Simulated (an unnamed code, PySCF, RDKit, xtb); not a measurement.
# CH5GeNZn: a search for the lowest isomer

Task: start from the formula CH5GeNZn, draw up candidate structures, narrow them down in stages, and characterise the one that lies lowest at 298.15 K.

Plan: many cheap relaxations first (GFN2-xTB), then density-functional screening, relaxation at r2SCAN-D4/def2-SVP, vibrations and a final energy. The numbers are computed, not measured.

7 further runs of the same task are left out: 7 set aside as unsound or not needed.

**1. Candidates**

A program enumerates the bonding patterns with one Lewis structure each (two rings at most, one unusual centre or charged pair), with their diastereomers. O–O, O–halogen and N–halogen bonds and N–N–N chains are not drawn. That gives 75 candidates, of which 1 could not be built in three dimensions.

c001 [CH2]=[Ge]1[NH2+][ZnH-]1; c022 [ZnH]/[CH]=[N]\[GeH3]; c030 C/[N]=[GeH]\[ZnH]; c049 [CH]1=[GeH][ZnH-][NH2+]1; c054 [CH2]=[Ge]([NH2])[ZnH]; c095 C=[N+]1[ZnH-][GeH2]1; c097 C=[N][GeH2][ZnH]; c099 [ZnH][Ge@@H]1[CH2][NH]1; c100 [NH]=[GeH][CH2][ZnH]; c138 [CH3][Zn][GeH]=[NH]; c157 N[C]([ZnH])=[GeH2]; c162 N=[C]([ZnH])[GeH3]; c165 [ZnH]/[CH]=[N]/[GeH3]; c212 N/[CH]=[GeH]/[ZnH]; c237 [CH2]1[ZnH-][NH+]=[GeH]1; c249 [CH2]1[Zn][NH][GeH2]1; c257 [CH3][Ge@@H]1[NH][Zn]1; c261 C[N@]1[Zn][GeH2]1; c284 [CH3][Ge]1=[NH+][ZnH-]1; c285 [CH3]/[GeH]=[N]\[ZnH]; c302 [ZnH2-][N+]1=[GeH][CH2]1; c303 [GeH3][N@]1[CH2][Zn]1; c305 [CH3][Ge]#[N+][ZnH2-]; c307 [ZnH2-][N@@H+]1[CH]=[GeH]1; c311 [CH2]1[Zn-]2[NH2+][Ge@H]12; c338 [ZnH][N@]1[CH2][GeH2]1; c339 [CH]#[Ge][ZnH-][NH3+]; c363 [GeH3][C]1=[NH+][ZnH-]1; c367 [CH2]1[N@@H+]2[GeH2][Zn-]12; c368 [CH]1=[GeH][NH2+][ZnH-]1; c369 [ZnH2-][N+]#[C][GeH3]; c380 [ZnH-]1[C@@H]2[GeH2][N@H+]12; c390 C/[N]=[GeH]/[ZnH]; c394 [GeH2]=[C]1[NH2+][ZnH-]1; c422 [CH2]=[GeH][NH][ZnH]; c434 [NH2]/[GeH]=[CH]/[ZnH]; c446 [CH2]1[NH][Zn][GeH2]1; c452 [GeH3][N+]1=[CH][ZnH-]1; c485 [CH3][ZnH-][N+]#[GeH]; c486 [CH2]1[NH][GeH2][Zn]1; and 34 more.

Candidates are built by distance geometry, with a force field where one applies, in up to four conformers (letters a to d). 10 starts with atoms placed at random are added, to find patterns that the rules miss.

**2. First filter: tight binding**

All 109 starts are relaxed the same way. One of them, c380a (enumerated, embedded by distance geometry), in full:

The input, start.xyz:

```xyz
9
c380a
C     -0.161665    -0.251991    -0.588754
Ge     1.380184     0.572956    -1.419546
N     -0.403161     0.564607    -1.649966
Zn    -1.048315     0.864086     0.331543
H     -0.753316     1.374780     1.877659
H     -0.277643    -1.376795    -0.705564
H      2.129207     1.597342    -0.548535
H      2.219124    -0.240081    -2.392668
H     -1.021949     1.323397    -1.868865
```

The run is started by

```sh
$ xtb start.xyz --gfn 2 --opt
```

What it wrote (excerpt; [...] marks lines left out):

```text
* xtb version 6.7.1
[...]
          :  # basis functions                  27          :
[...]
          :  # electrons                        20          :
[...]
          :  Hamiltonian                  GFN2-xTB          :
[...]
          :  net charge                          0          :
          :  unpaired electrons                  0          :
[...]
   *** convergence criteria satisfied after 13 iterations ***
[...]
   *** GEOMETRY OPTIMIZATION CONVERGED AFTER 30 ITERATIONS ***
[...]
   *** convergence criteria satisfied after 3 iterations ***
[...]
         ::                     SUMMARY                     ::
         :::::::::::::::::::::::::::::::::::::::::::::::::::::
         :: total energy             -10.006560223866 Eh    ::
         :: gradient norm              0.000661698238 Eh/a0 ::
         :: HOMO-LUMO gap              2.637669675972 eV    ::
         ::.................................................::
         :: SCC energy               -10.088096396544 Eh    ::
         :: -> isotropic ES            0.032206878758 Eh    ::
         :: -> anisotropic ES          0.002656752234 Eh    ::
         :: -> anisotropic XC          0.009438119566 Eh    ::
         :: -> dispersion             -0.005826133718 Eh    ::
         :: repulsion energy           0.081536172678 Eh    ::
         :: add. restraining           0.000000000000 Eh    ::
         :: total charge              -0.000000000000 e     ::
         :::::::::::::::::::::::::::::::::::::::::::::::::::::
[...]
        10        2.0000           -0.3668794              -9.9833 (HOMO)
        11                         -0.2699468              -7.3456 (LUMO)
[...]
          | TOTAL ENERGY              -10.006560223866 Eh   |
          | GRADIENT NORM               0.000661698238 Eh/α |
          | HOMO-LUMO GAP               2.637669675972 eV   |
           -------------------------------------------------
[...]
```

**3. What the search left**

109 of the 109 relaxations converged; 26 ended on a minimum already found. 83 distinct structures remain, the lowest 22 here:

```tsv
label	start	SMILES after	spin	energy (kcal/mol)	note
c284a	drawn	[CH3][Ge][NH][ZnH] ‡	singlet	0.0	bonds changed
c829a	drawn	[CH3][N]1[ZnH][GeH]1 ‡	singlet	0.3	
c142	random	[CH3][ZnH].[NH][Ge] ‡	singlet	6.4	loosely bound
c585a	drawn	[ZnH2][NH]1[CH2][Ge]1 ‡	singlet	7.0	bonds changed
c338a	drawn	[CH2][N]1[ZnH2][GeH]1 ‡	singlet	8.7	bonds changed
c833b	drawn	[CH2][N]1[ZnH2][GeH]1 ‡	singlet	8.7	bonds changed
c033	random	[NH2][CH2][GeH][Zn] ‡	singlet	10.2	
c043	random	[ZnH][CH2][NH][GeH] ‡	singlet	10.2	
c876b	drawn	[NH2][Ge][CH2][ZnH] ‡	singlet	11.8	bonds changed
c519a	drawn	[CH2]1[NH][ZnH][GeH]1 ‡	singlet	12.4	
c606a	drawn	[CH3][Zn][NH][GeH] ‡	singlet	15.5	bonds changed
c606b	drawn	[CH3][Zn][NH][GeH] ‡	singlet	15.5	bonds changed
c486a	drawn	[CH2]1[NH][GeH2][Zn]1	singlet	17.1	
c307a	drawn	[ZnH2][NH][CH][GeH] ‡	singlet	17.2	bonds changed
c763b	drawn	[ZnH2][NH][CH][GeH] ‡	singlet	17.2	bonds changed
c618a	drawn	[CH]1[NH][ZnH][GeH2]1 ‡	singlet	17.3	
c998a	drawn	[CH]1[NH][ZnH2][GeH]1 ‡	singlet	17.5	bonds changed
c307b	drawn	[ZnH2][NH][CH][GeH] ‡	singlet	17.9	bonds changed
c446a	drawn	[CH2][NH].[Zn][GeH2] ‡	singlet	18.4	loosely bound
c095a	drawn	[CH2][N]1[ZnH][GeH2]1 ‡	singlet	18.7	
c030a	drawn	C/[N]=[GeH]\[ZnH]	singlet	22.2	
c390a	drawn	C/[N]=[GeH]/[ZnH]	singlet	24.6
```

‡ marks the bonded skeleton alone, with all bonds drawn single: no Lewis structure was assigned that passes a check against the bond lengths.

**4. Single points on the low minima**

A choice of the minima (the low ones first, few conformers of a pattern, up to a cap) and the lowest that fell apart get a single point at r2SCAN-D4/def2-SVP on the tight-binding geometry, and one at HF/STO-3G for comparison. The lowest singlets are also tried as triplets at the same geometry (label ending in t). Within 40 kcal/mol but not screened, among others: c998a, c307b, c446a, c095a, c030a, c390a, c097a, c769a, c261a, c303a and 16 more. The first, c284a:

The input, input.yaml:

```yaml
basis:
  gaussian:
    orbitals: def2-SVP
crystal:
  periodic: [false, false, false]
  atoms:
    - symbol: C
      position_ang: [0.173649, 0.768117, 1.060186]
    - symbol: Ge
      position_ang: [-0.568101, 1.259324, -0.785046]
    - symbol: N
      position_ang: [0.480921, 0.155036, -1.745996]
    - symbol: Zn
      position_ang: [0.189293, 0.176509, -3.559700]
    - symbol: H
      position_ang: [-0.286539, 1.344500, 1.861522]
    - symbol: H
      position_ang: [1.248696, 0.942908, 1.101376]
    - symbol: H
      position_ang: [-0.000918, -0.287478, 1.271412]
    - symbol: H
      position_ang: [1.158369, -0.420807, -1.263687]
    - symbol: H
      position_ang: [-0.336897, 0.457647, -4.920076]
magnetization:
  spin_polarized: false
  initial_magnetization: 0
hamiltonian:
  xc: r2scan
  dispersion: d4
scf:
  lower_state_search: off
output: {orbitals: {seedname: orbitals}}
```

The run is started by

```sh
$ dft run input.yaml --threads 2 --pin off --max-ram 4350MiB --events-out events.jsonl --progress --plain --runs-dir runs
```

What it wrote (excerpt; [...] marks lines left out):

```text
Warning: RAYON_NUM_THREADS=2 ignored (pool sized by the plan → 2); use --threads N
Functional definition: r2SCAN
  name "r2SCAN"
[...]
1329 factors; their error is unknown
[...]
mean field -107528.32712289 eV, -3951.5931364485 hartree, gradient 2.5e-6 eV, S^2 0.000000; 0 other end points of the search recorded, 0 dependent functions left out
reference -107528.32713714 eV, -3951.5931369721 hartree; 40, 40 occupied and 76, 76 virtual orbitals, 1329 factors
Total energy: -107528.37448613 eV, -3951.5948770151 hartree
Checks for a lower state left out: stability, starts, cluster_reference, orbital_swaps, neighbouring_geometries, increment
```

It took 1.3 s on 2 threads of Intel Xeon 6975P-C (Granite Rapids), shared host.

Relative energies in kcal/mol, each column from its lowest structure that stays in one piece:

```tsv
label	SMILES	spin	GFN2-xTB	HF/STO-3G	r2SCAN-D4/def2-SVP
c284a	[CH3][Ge][NH][ZnH] ‡	singlet	0.0	0.0	0.0
c606a	[CH3][Zn][NH][GeH] ‡	singlet	15.5	5.8	0.7
c606b	[CH3][Zn][NH][GeH] ‡	singlet	15.5	2.8	1.2
c876b	[NH2][Ge][CH2][ZnH] ‡	singlet	11.8	50.2	6.5
c829a	[CH3][N]1[ZnH][GeH]1 ‡	singlet	0.3	22.1	13.0
c519a	[CH2]1[NH][ZnH][GeH]1 ‡	singlet	12.4	41.0	18.7
c618a	[CH]1[NH][ZnH][GeH2]1 ‡	singlet	17.3	40.6	21.4
c043	[ZnH][CH2][NH][GeH] ‡	singlet	10.2	72.2	22.1
c142	[CH3][ZnH].[NH][Ge] ‡	singlet	6.4	68.5	22.3
c763b	[ZnH2][NH][CH][GeH] ‡	singlet	17.2	85.5	29.9
c307a	[ZnH2][NH][CH][GeH] ‡	singlet	17.2	85.2	29.9
c486a	[CH2]1[NH][GeH2][Zn]1	singlet	17.1	27.7	31.5
c585a	[ZnH2][NH]1[CH2][Ge]1 ‡	singlet	7.0	83.6	32.8
c033	[NH2][CH2][GeH][Zn] ‡	singlet	10.2	30.2	33.3
c338a	[CH2][N]1[ZnH2][GeH]1 ‡	singlet	8.7	84.5	34.0
c833b	[CH2][N]1[ZnH2][GeH]1 ‡	singlet	8.7	84.0	34.3
c284at	[CH3][Ge][NH][ZnH] ‡	triplet	–	–	57.6
c606at	[CH3][Zn][NH][GeH] ‡	triplet	–	–	58.4
c354	[CH2][N][GeH][Zn].[H][H] ‡	singlet	25.2	76.9	58.6
```

‡ marks the bonded skeleton alone, with all bonds drawn single: no Lewis structure was assigned that passes a check against the bond lengths.

Measured from c284a, GFN2-xTB misplaces c585a by 26 kcal/mol against r2SCAN-D4/def2-SVP, so minima dropped on its energies alone could hide the lowest isomer.

**5. Patterns that tight binding lost**

Some ordinary bonding patterns rearranged or fell apart under GFN2-xTB. Their starts are relaxed at r2SCAN-D4/def2-SVP instead (label ending in r). The first, c099ar:

The input, input.yaml:

```yaml
crystal:
  periodic: [false, false, false]
  atoms:
    - {symbol: C, position_ang: [0.826041, -0.224385, -1.704515]}
    - {symbol: Ge, position_ang: [-0.660957, 0.793905, -0.948584]}
    - {symbol: "N", position_ang: [0.761180, 1.193850, -2.002378]}
    - {symbol: Zn, position_ang: [-0.626974, 0.916601, 1.565567]}
    - {symbol: H, position_ang: [0.102396, 0.874875, 3.009731]}
    - {symbol: H, position_ang: [-2.062655, 0.548102, -1.602923]}
    - {symbol: H, position_ang: [0.605780, -0.857223, -2.598842]}
    - {symbol: H, position_ang: [1.510935, -0.617469, -0.989816]}
    - {symbol: H, position_ang: [1.592300, 1.778928, -1.685091]}
basis:
  gaussian: {orbitals: def2-SVP}
hamiltonian: {xc: r2scan, dispersion: d4}
scf: {lower_state_search: "off"}
relax: {f_tol: 0.01}
output: {orbitals: {seedname: orbitals}}
```

The run is started by

```sh
$ dft run input.yaml --threads 2 --pin off --max-ram 4350MiB --events-out events.jsonl --progress --plain --runs-dir runs
```

What it wrote (excerpt; [...] marks lines left out):

```text
Warning: RAYON_NUM_THREADS=2 ignored (pool sized by the plan → 2); use --threads N
[...]
Functional definition: r2SCAN
  name "r2SCAN"
[...]
1329 factors; their error is unknown
[...]
mean field -107526.39443952 eV, -3951.5221116445 hartree, gradient 7.6e-6 eV, S^2 0.000000; 0 other end points of the search recorded, 0 dependent functions left out
[...]
reference -107526.39445379 eV, -3951.5221121688 hartree; 40, 40 occupied and 76, 76 virtual orbitals, 1329 factors
[...]
Atom 5 at    -1.970792     0.622029    -1.588030 Å, force     0.008542     0.005733     0.001886 eV/Å
Atom 6 at     0.535324    -0.790893    -2.709585 Å, force     0.000729     0.001448     0.000045 eV/Å
Atom 7 at     1.656202    -0.681286    -1.259584 Å, force     0.000928    -0.000335    -0.002059 eV/Å
Atom 8 at     1.473478     1.665411    -1.400464 Å, force    -0.004817     0.002937     0.002301 eV/Å
Dipole moment:     0.078099    -0.108221     0.383192 e Å
Checks for a lower state left out: stability, starts, cluster_reference, orbital_swaps, neighbouring_geometries, increment
```

Run time: 18 s. Hardware: 2 threads of Intel Xeon 6975P-C (Granite Rapids), shared host.

Energies at r2SCAN-D4/def2-SVP after that relaxation, from the lowest structure of the screen (which was not relaxed at this level):

```tsv
label	SMILES	spin	energy (kcal/mol)
c099ar	[ZnH][Ge@@H]1[CH2][NH]1	singlet	31.5
c162ar	N=[C]([ZnH])[GeH3]	singlet	39.1
c212ar	[NH2][CH][GeH][ZnH] ‡	singlet	24.9
```

‡ marks the bonded skeleton alone, with all bonds drawn single: no Lewis structure was assigned that passes a check against the bond lengths.

**6. Third filter: density-functional geometries**

6 candidates are relaxed at r2SCAN-D4/def2-SVP (chosen among the lowest in one piece). The first, c284a:

The input, input.yaml:

```yaml
basis:
  gaussian: {orbitals: def2-SVP}
crystal:
  periodic: [false, false, false]
  atoms:
    - {symbol: C, position_ang: [0.173649, 0.768117, 1.060186]}
    - {symbol: Ge, position_ang: [-0.568101, 1.259324, -0.785046]}
    - {symbol: N, position_ang: [0.480921, 0.155036, -1.745996]}
    - {symbol: Zn, position_ang: [0.189293, 0.176509, -3.559700]}
    - {symbol: H, position_ang: [-0.286539, 1.344500, 1.861522]}
    - {symbol: H, position_ang: [1.248696, 0.942908, 1.101376]}
    - {symbol: H, position_ang: [-0.000918, -0.287478, 1.271412]}
    - {symbol: H, position_ang: [1.158369, -0.420807, -1.263687]}
    - {symbol: H, position_ang: [-0.336897, 0.457647, -4.920076]}
hamiltonian: {xc: {name: r2SCAN}, dispersion: d4}
scf: {lower_state_search: off}
relax: {f_tol: 0.003}
```

The run is started by

```sh
$ dft run input.yaml --threads 2 --pin off --max-ram 4350MiB --events-out events.jsonl --progress --plain --runs-dir runs
```

What it wrote:

```text
Warning: RAYON_NUM_THREADS=2 ignored (pool sized by the plan → 2); use --threads N
The last accepted step is kept in runs//last_step.txt (removed where the run ends without a failure and the disk answers)
Functional definition: r2SCAN
  name "r2SCAN"
  parameter k0 = 0.174
  parameter k1 = 0.065
  parameter a1 = 4.9479
  exchange = r2scan_x(k0 = k0, k1 = k1, a1 = a1)
  correlation = r2scan_c
these checks for a lower state are left out or cut short: stability, starts, cluster_reference, orbital_swaps, neighbouring_geometries, increment
1329 factors; their error is unknown
mean field evaluation 1: about -107512.4337 eV, gradient 8.7e1 eV
mean field evaluation 2: about -107446.5329 eV, gradient 1.6e2 eV
mean field evaluation 4: about -107527.6071 eV, gradient 1.9e1 eV
mean field evaluation 8: about -107528.3999 eV, gradient 8.0e-2 eV
mean field evaluation 16: about -107528.3271 eV, gradient 6.0e-5 eV
mean field -107528.32712273 eV, -3951.5931364424 hartree, gradient 2.0e-6 eV, S^2 0.000000; 0 other end points of the search recorded, 0 dependent functions left out
the calculation of the forces begins
reference -107528.32713698 eV, -3951.5931369660 hartree; 40, 40 occupied and 76, 76 virtual orbitals, 1329 factors
relax step   1: F+E_penalty+E_count = -107528.37447171 eV  Δ(F+E_penalty+E_count) = +0.000e0 eV  max|allowed force component| = 7.623e-1 eV/Å  Δτ_max = 0.0000 Å  (18 SCF iters, accepted)
these checks for a lower state are left out or cut short: stability, starts, cluster_reference, orbital_swaps, neighbouring_geometries, increment
1329 factors; their error is unknown
mean field -107528.39823006 eV, -3951.5957495887 hartree, gradient 2.3e-6 eV, S^2 0.000000; 0 other end points of the search recorded, 0 dependent functions left out
the calculation of the forces begins
reference -107528.39824431 eV, -3951.5957501121 hartree; 40, 40 occupied and 76, 76 virtual orbitals, 1329 factors
relax step   2: F+E_penalty+E_count = -107528.44528144 eV  Δ(F+E_penalty+E_count) = -7.081e-2 eV  max|allowed force component| = 2.828e-1 eV/Å  Δτ_max = 0.0783 Å  (20 SCF iters, accepted)
these checks for a lower state are left out or cut short: stability, starts, cluster_reference, orbital_swaps, neighbouring_geometries, increment
1329 factors; their error is unknown
mean field evaluation 32: about -107528.4056 eV, gradient 7.0e-4 eV
mean field -107528.40564932 eV, -3951.5960222414 hartree, gradient 2.6e-6 eV, S^2 0.000000; 0 other end points of the search recorded, 0 dependent functions left out
the calculation of the forces begins
reference -107528.40566353 eV, -3951.5960227637 hartree; 40, 40 occupied and 76, 76 virtual orbitals, 1329 factors
relax step   3: F+E_penalty+E_count = -107528.45273791 eV  Δ(F+E_penalty+E_count) = -7.456e-3 eV  max|allowed force component| = 3.134e-1 eV/Å  Δτ_max = 0.0968 Å  (19 SCF iters, accepted)
[... 5 lines left out ...]
relax step   4: F+E_penalty+E_count = -107528.45260715 eV  Δ(F+E_penalty+E_count) = +1.308e-4 eV  max|allowed force component| = 5.205e-1 eV/Å  Δτ_max = 0.1260 Å  (20 SCF iters, rejected (line search))
[... 5 lines left out ...]
relax step   5: F+E_penalty+E_count = -107528.46568767 eV  Δ(F+E_penalty+E_count) = -1.295e-2 eV  max|allowed force component| = 1.413e-1 eV/Å  Δτ_max = 0.0630 Å  (20 SCF iters, accepted)
[... 5 lines left out ...]
relax step   6: F+E_penalty+E_count = -107528.46634740 eV  Δ(F+E_penalty+E_count) = -6.597e-4 eV  max|allowed force component| = 7.828e-2 eV/Å  Δτ_max = 0.0144 Å  (21 SCF iters, accepted)
[... 5 lines left out ...]
relax step   7: F+E_penalty+E_count = -107528.46668703 eV  Δ(F+E_penalty+E_count) = -3.396e-4 eV  max|allowed force component| = 8.341e-2 eV/Å  Δτ_max = 0.0158 Å  (21 SCF iters, accepted)
[... 6 lines left out ...]
relax step   8: F+E_penalty+E_count = -107528.46700506 eV  Δ(F+E_penalty+E_count) = -3.180e-4 eV  max|allowed force component| = 5.324e-2 eV/Å  Δτ_max = 0.0216 Å  (20 SCF iters, accepted)
[... 5 lines left out ...]
relax step   9: F+E_penalty+E_count = -107528.46729242 eV  Δ(F+E_penalty+E_count) = -2.874e-4 eV  max|allowed force component| = 5.254e-3 eV/Å  Δτ_max = 0.0150 Å  (21 SCF iters, accepted)
these checks for a lower state are left out or cut short: stability, starts, cluster_reference, orbital_swaps, neighbouring_geometries, increment
1329 factors; their error is unknown
mean field -107528.42028737 eV, -3951.5965601797 hartree, gradient 1.2e-6 eV, S^2 0.000000; 0 other end points of the search recorded, 0 dependent functions left out
the calculation of the forces begins
reference -107528.42030164 eV, -3951.5965607042 hartree; 40, 40 occupied and 76, 76 virtual orbitals, 1329 factors
relax step  10: F+E_penalty+E_count = -107528.46730743 eV  Δ(F+E_penalty+E_count) = -1.501e-5 eV  max|allowed force component| = 1.111e-3 eV/Å  Δτ_max = 0.0038 Å  (15 SCF iters, accepted)
Total energy: -107528.46732170 eV, -3951.5982886596 hartree
Atom 0 at     0.183686     0.764002     1.085718 Å, force    -0.000397    -0.000583    -0.000174 eV/Å
Atom 1 at    -0.621988     1.284770    -0.677887 Å, force     0.000672    -0.000546    -0.001111 eV/Å
Atom 2 at     0.403869     0.216656    -1.745525 Å, force    -0.000682     0.000456     0.001043 eV/Å
Atom 3 at     0.102699     0.255560    -3.550155 Å, force    -0.000270    -0.000310    -0.000196 eV/Å
Atom 4 at    -0.234803     1.333890     1.929453 Å, force     0.000278     0.000082     0.000108 eV/Å
Atom 5 at     1.276858     0.918307     1.064930 Å, force     0.000530     0.000136    -0.000299 eV/Å
Atom 6 at     0.001115    -0.309919     1.269189 Å, force    -0.000159    -0.000254     0.000801 eV/Å
Atom 7 at     1.118570    -0.378602    -1.318219 Å, force    -0.000470     0.000945    -0.000322 eV/Å
Atom 8 at    -0.171535     0.311092    -5.037512 Å, force     0.000498     0.000074     0.000149 eV/Å
Dipole moment:     0.291556    -0.276973    -0.070218 e Å
Checks for a lower state left out: stability, starts, cluster_reference, orbital_swaps, neighbouring_geometries, increment
```

Wall time 18 s (2 threads of Intel Xeon 6975P-C (Granite Rapids), shared host).

Energy change by step (eV): 0.0000, -0.0708, -0.0783, -0.0781, -0.0912, -0.0919, -0.0922, -0.0925, -0.0928, -0.0928.

After the run. Bond lengths: C1–Ge2 2.008 Å, Ge2–N3 1.826 Å, N3–Zn4 1.830 Å, C1–H5 1.101 Å, C1–H6 1.104 Å, C1–H7 1.105 Å, N3–H8 1.024 Å, Zn4–H9 1.513 Å. Some angles: C1–Ge2–N3 97.8°, Ge2–N3–Zn4 118.1°, Ge2–C1–H5 112.7°, Ge2–C1–H6 110.2°, Ge2–C1–H7 109.4°, Ge2–N3–H8 119.2°, Zn4–N3–H8 122.6°, N3–Zn4–H9 178.7°, H5–C1–H6 108.6°, H5–C1–H7 108.2°.

**7. After refinement**

```tsv
label	spin	r2SCAN-D4/def2-SVP (kcal/mol)	r2SCAN-D4/def2-SVP, relaxed (kcal/mol)	time	note
c606a	singlet	0.7	0.0	15 s	
c606b	singlet	1.2	0.0	18 s	same minimum as c606a
c284a	singlet	0.0	0.9	18 s	
c876b	singlet	6.5	7.3	35 s	
c829a	singlet	13.0	13.6	13 s	rearranged to [CH3][N]([ZnH])[GeH] ‡
c519a	singlet	18.7	18.9	17 s
```

‡ marks the bonded skeleton alone, with all bonds drawn single: no Lewis structure was assigned that passes a check against the bond lengths.

c606a: Bond lengths: Ge2–N3 1.822 Å, C1–Zn4 1.917 Å, N3–Zn4 1.839 Å, C1–H5 1.102 Å, C1–H6 1.102 Å, C1–H7 1.102 Å, N3–H8 1.021 Å, Ge2–H9 1.606 Å. Some angles: Ge2–N3–Zn4 118.9°, C1–Zn4–N3 178.2°, Ge2–N3–H8 119.1°, Zn4–N3–H8 122.0°, N3–Ge2–H9 96.1°, Zn4–C1–H5 110.8°, Zn4–C1–H6 111.4°, Zn4–C1–H7 111.5°, H5–C1–H6 107.6°, H5–C1–H7 107.6°.

c606b: Bond lengths: Ge2–N3 1.822 Å, C1–Zn4 1.917 Å, N3–Zn4 1.839 Å, C1–H5 1.102 Å, C1–H6 1.102 Å, C1–H7 1.102 Å, N3–H8 1.021 Å, Ge2–H9 1.606 Å. Some angles: Ge2–N3–Zn4 118.9°, C1–Zn4–N3 178.3°, Ge2–N3–H8 119.1°, Zn4–N3–H8 122.0°, N3–Ge2–H9 96.2°, Zn4–C1–H5 111.3°, Zn4–C1–H6 111.4°, Zn4–C1–H7 111.0°, H5–C1–H6 107.7°, H5–C1–H7 107.6°.

c284a: Bond lengths: C1–Ge2 2.008 Å, Ge2–N3 1.826 Å, N3–Zn4 1.830 Å, C1–H5 1.101 Å, C1–H6 1.104 Å, C1–H7 1.105 Å, N3–H8 1.024 Å, Zn4–H9 1.513 Å. Some angles: C1–Ge2–N3 97.8°, Ge2–N3–Zn4 118.1°, Ge2–C1–H5 112.7°, Ge2–C1–H6 110.2°, Ge2–C1–H7 109.4°, Ge2–N3–H8 119.2°, Zn4–N3–H8 122.6°, N3–Zn4–H9 178.7°, H5–C1–H6 108.6°, H5–C1–H7 108.2°.

c876b: Bond lengths: C1–Ge2 1.975 Å, Ge2–N3 1.827 Å, C1–Zn4 1.936 Å, C1–H5 1.105 Å, N3–H6 1.016 Å, N3–H7 1.019 Å, Zn4–H8 1.536 Å, C1–H9 1.108 Å. Some angles: C1–Ge2–N3 96.6°, Ge2–C1–Zn4 109.8°, Ge2–C1–H5 110.3°, Ge2–C1–H9 112.2°, Zn4–C1–H5 108.3°, Zn4–C1–H9 107.5°, Ge2–N3–H6 121.7°, Ge2–N3–H7 126.4°, C1–Zn4–H8 179.1°, H5–C1–H9 108.7°.

[end of part 1 of 3]
